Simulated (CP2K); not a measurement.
**CH6O2S2Si (SMILES OC[SiH](O)SS) at GFN2-xTB**

Aim: the vertical ionisation energy of CH6O2S2Si at GFN2-xTB, from 2 runs. 

Program for the calculation: CP2K 2026.2.

3 further runs of the same task are left out: 1 that didn't finish, 2 set aside as unsound or not needed.

**1. The structure to begin with**

The species is CH6O2S2Si (12 atoms), meant as a singlet with charge 0. As SMILES, `OC[SiH](O)SS`. Geometry: a rough force-field guess. This is one conformer, not always the lowest.

Bond lengths: O1–C2 1.377 Å, C2–Si3 1.855 Å, Si3–O4 1.653 Å, Si3–S5 2.157 Å, S5–S6 2.041 Å, O1–H7 1.018 Å, C2–H8 1.117 Å, C2–H9 1.072 Å, Si3–H10 1.498 Å, O4–H11 1.045 Å, S6–H12 1.367 Å. Some angles: O1–C2–Si3 116.2°, C2–Si3–O4 116.2°, C2–Si3–S5 108.4°, O4–Si3–S5 105.2°, Si3–S5–S6 100.6°, O1–C2–H8 109.7°, O1–C2–H9 105.6°, Si3–C2–H8 108.0°, Si3–C2–H9 106.9°, C2–O1–H7 108.3°.

**2. The energy at GFN2-xTB**

File calc.inp:

```
&GLOBAL
  PROJECT_NAME calc
  RUN_TYPE ENERGY
  PRINT_LEVEL MEDIUM
&END GLOBAL
&FORCE_EVAL
  METHOD QUICKSTEP
  &DFT
    &QS
      METHOD XTB
      EPS_DEFAULT 1.0E-10
      &XTB
        GFN_TYPE TBLITE
        &TBLITE
          METHOD GFN2
        &END TBLITE
        CHECK_ATOMIC_CHARGES F
      &END XTB
    &END QS
    &POISSON
      PERIODIC NONE
      POISSON_SOLVER ANALYTIC
    &END POISSON
    &SCF
      SCF_GUESS ATOMIC
      EPS_SCF 1.0E-07
      MAX_SCF 150
      ADDED_MOS 2
      &DIAGONALIZATION
        ALGORITHM STANDARD
      &END DIAGONALIZATION
      &MIXING
        METHOD DIRECT_P_MIXING
        ALPHA 0.4
      &END MIXING
      &SMEAR ON
        METHOD FERMI_DIRAC
        ELECTRONIC_TEMPERATURE [K] 300
      &END SMEAR
    &END SCF
    &PRINT
      &MOMENTS
        PERIODIC F
        REFERENCE COM
        MAX_MOMENT 1
      &END MOMENTS
      &MO ON
        ENERGIES T
        OCCUPATION_NUMBERS T
        NDIGITS 6
        &EACH
          QS_SCF 0
        &END EACH
        ADD_LAST NUMERIC
      &END MO
      &HIRSHFELD OFF
      &END HIRSHFELD
    &END PRINT
  &END DFT
  &SUBSYS
    &CELL
      ABC 13.2 11.6 12.1
      PERIODIC NONE
    &END CELL
    &COORD
      UNIT bohr
      O     -4.1216817     0.1012893    -0.4059132
      C     -2.0048104    -1.2060232    -1.1708743
      Si     0.7987872    -0.9733979     0.9193518
      O      0.4127162    -1.9496304     3.8610884
      S      1.8572228     2.9513743     1.2252984
      S      3.3567205     3.5564646    -2.2754192
      H     -3.7796412     1.9830786    -0.6171846
      H     -1.4348690    -0.5718311    -3.1017965
      H     -2.5528310    -3.1560316    -1.2047004
      H      3.0407583    -2.3997632    -0.0540462
      H     -1.1943069    -1.1837244     4.7165674
      H      5.7674441     2.7438823    -1.8281211
    &END COORD
    &TOPOLOGY
      &CENTER_COORDINATES
      &END CENTER_COORDINATES
    &END TOPOLOGY
  &END SUBSYS
&END FORCE_EVAL
```

Started as:

```
$ OMP_NUM_THREADS=1 cp2k.psmp -i calc.inp > calc.out 2>&1
```

Standard output:

```text
CP2K| version string:                                       CP2K version 2026.2
[...]
 GLOBAL| Method name                                                        CP2K
[...]
 GLOBAL| Run type                                                         ENERGY
[...]
                             - Atoms:                                         12
[...]
                             - Spherical basis functions:                     45
[...]
 Number of electrons:                                                         38
[...]
  *** SCF run converged in    22 steps ***
[...]
  Fermi energy:                                                -0.29685779208063
[...]
 TB_DIPOLE| Moment [Debye]          0.17716756      -1.33844774       0.26839297
 TB_DIPOLE| Derivative [a.u.]       0.00000000       0.00000000       0.00000000
[...]
 ENERGY| Total FORCE_EVAL ( QS ) energy [hartree]            -21.602737123153315
[...]
```

It took 0.97 s on 1 thread of Intel Xeon Platinum 8375C at 2.90GHz (Ice Lake), shared host; peak memory 0.19 GiB.

**3. The doublet cation at the same level**

File gas.inp:

```
&FORCE_EVAL
    METHOD QS
    &DFT
        CHARGE 1
        MULTIPLICITY 2
        UKS T
        ! Quickstep
        &QS
            METHOD XTB
            EPS_DEFAULT 1.0E-10
            &XTB
                GFN_TYPE TBLITE
                &TBLITE
                    METHOD GFN2
                &END
                CHECK_ATOMIC_CHARGES F
            &END
        &END
        ! no periodic images
        &POISSON
            PERIODIC NONE
            POISSON_SOLVER ANALYTIC
        &END
        ! SCF settings
        &SCF
            SCF_GUESS ATOMIC
            EPS_SCF 1.0E-07
            MAX_SCF 150
            ADDED_MOS 4
            &DIAGONALIZATION
                ALGORITHM STANDARD
            &END
            &MIXING
                METHOD DIRECT_P_MIXING
                ALPHA 0.4
            &END
            &SMEAR ON
                METHOD FERMI_DIRAC
                ELECTRONIC_TEMPERATURE [K] 300
            &END
        &END
        ! extra output
        &PRINT
            &MOMENTS
                PERIODIC F
                REFERENCE COM
                MAX_MOMENT 1
            &END
            &MO ON
                ENERGIES T
                OCCUPATION_NUMBERS T
                NDIGITS 6
                &EACH
                    QS_SCF 0
                &END
                ADD_LAST NUMERIC
            &END
            &HIRSHFELD OFF
            &END
        &END
    &END
    &SUBSYS
        ! box in angstrom
        &CELL
            ABC 13.2 11.6 12.1
            PERIODIC NONE
        &END
        &COORD
            UNIT bohr
            O     -4.1216817     0.1012893    -0.4059132
            C     -2.0048104    -1.2060232    -1.1708743
            Si     0.7987872    -0.9733979     0.9193518
            O      0.4127162    -1.9496304     3.8610884
            S      1.8572228     2.9513743     1.2252984
            S      3.3567205     3.5564646    -2.2754192
            H     -3.7796412     1.9830786    -0.6171846
            H     -1.4348690    -0.5718311    -3.1017965
            H     -2.5528310    -3.1560316    -1.2047004
            H      3.0407583    -2.3997632    -0.0540462
            H     -1.1943069    -1.1837244     4.7165674
            H      5.7674441     2.7438823    -1.8281211
        &END
        &TOPOLOGY
            &CENTER_COORDINATES
            &END
        &END
    &END
&END

&GLOBAL
    PROJECT_NAME gas
    RUN_TYPE ENERGY
    PRINT_LEVEL MEDIUM
&END
```

Started as:

```
$ OMP_NUM_THREADS=1 cp2k.psmp -i gas.inp > gas.out 2>&1
```

Standard output:

```text
CP2K| version string:                                       CP2K version 2026.2
[...]
 GLOBAL| Method name                                                        CP2K
[...]
 GLOBAL| Run type                                                         ENERGY
[...]
                             - Atoms:                                         12
[...]
                             - Spherical basis functions:                     45
[...]
 Number of electrons:                                                         19
[...]
  *** SCF run converged in    29 steps ***
[...]
  Fermi energy:                                                -0.57179479022955
[...]
 TB_DIPOLE| Moment [Debye]          0.78072967      -0.64821439      -1.20327670
 TB_DIPOLE| Derivative [a.u.]       0.00000000       0.00000000       0.00000000
[...]
 ENERGY| Total FORCE_EVAL ( QS ) energy [hartree]            -21.127234729203266
[...]
```

Wall time 1 s (1 thread of Intel Xeon Platinum 8375C at 2.90GHz (Ice Lake), shared host); peak memory 0.19 GiB.

**4. What came out**

Level: GFN2-xTB.

| quantity | value |
| --- | --- |
| singlet CH6O2S2Si: total energy | -21.60274 Eh |
| singlet CH6O2S2Si: dipole moment (from atomic charges alone) | 1.38 D |
| singlet CH6O2S2Si: HOMO energy | -10.37 eV |
| singlet CH6O2S2Si: LUMO energy | -7.20 eV |
| singlet CH6O2S2Si: HOMO–LUMO gap | 3.17 eV |
| doublet cation: total energy | -21.12723 Eh |
| doublet cation: HOMO energy (highest over α and β) | -15.66 eV |
| doublet cation: LUMO energy (lowest over α and β) | -15.47 eV |
| vertical ionisation energy (to the doublet cation) | 12.939 eV |

In words: The vertical ionisation energy comes to 12.94 eV (1248 kJ/mol). No empirical shift is applied, and without it xTB methods put this difference several eV too high. The dipole (singlet CH6O2S2Si) comes from point charges on the atoms alone, without atomic dipoles, so it is partial.
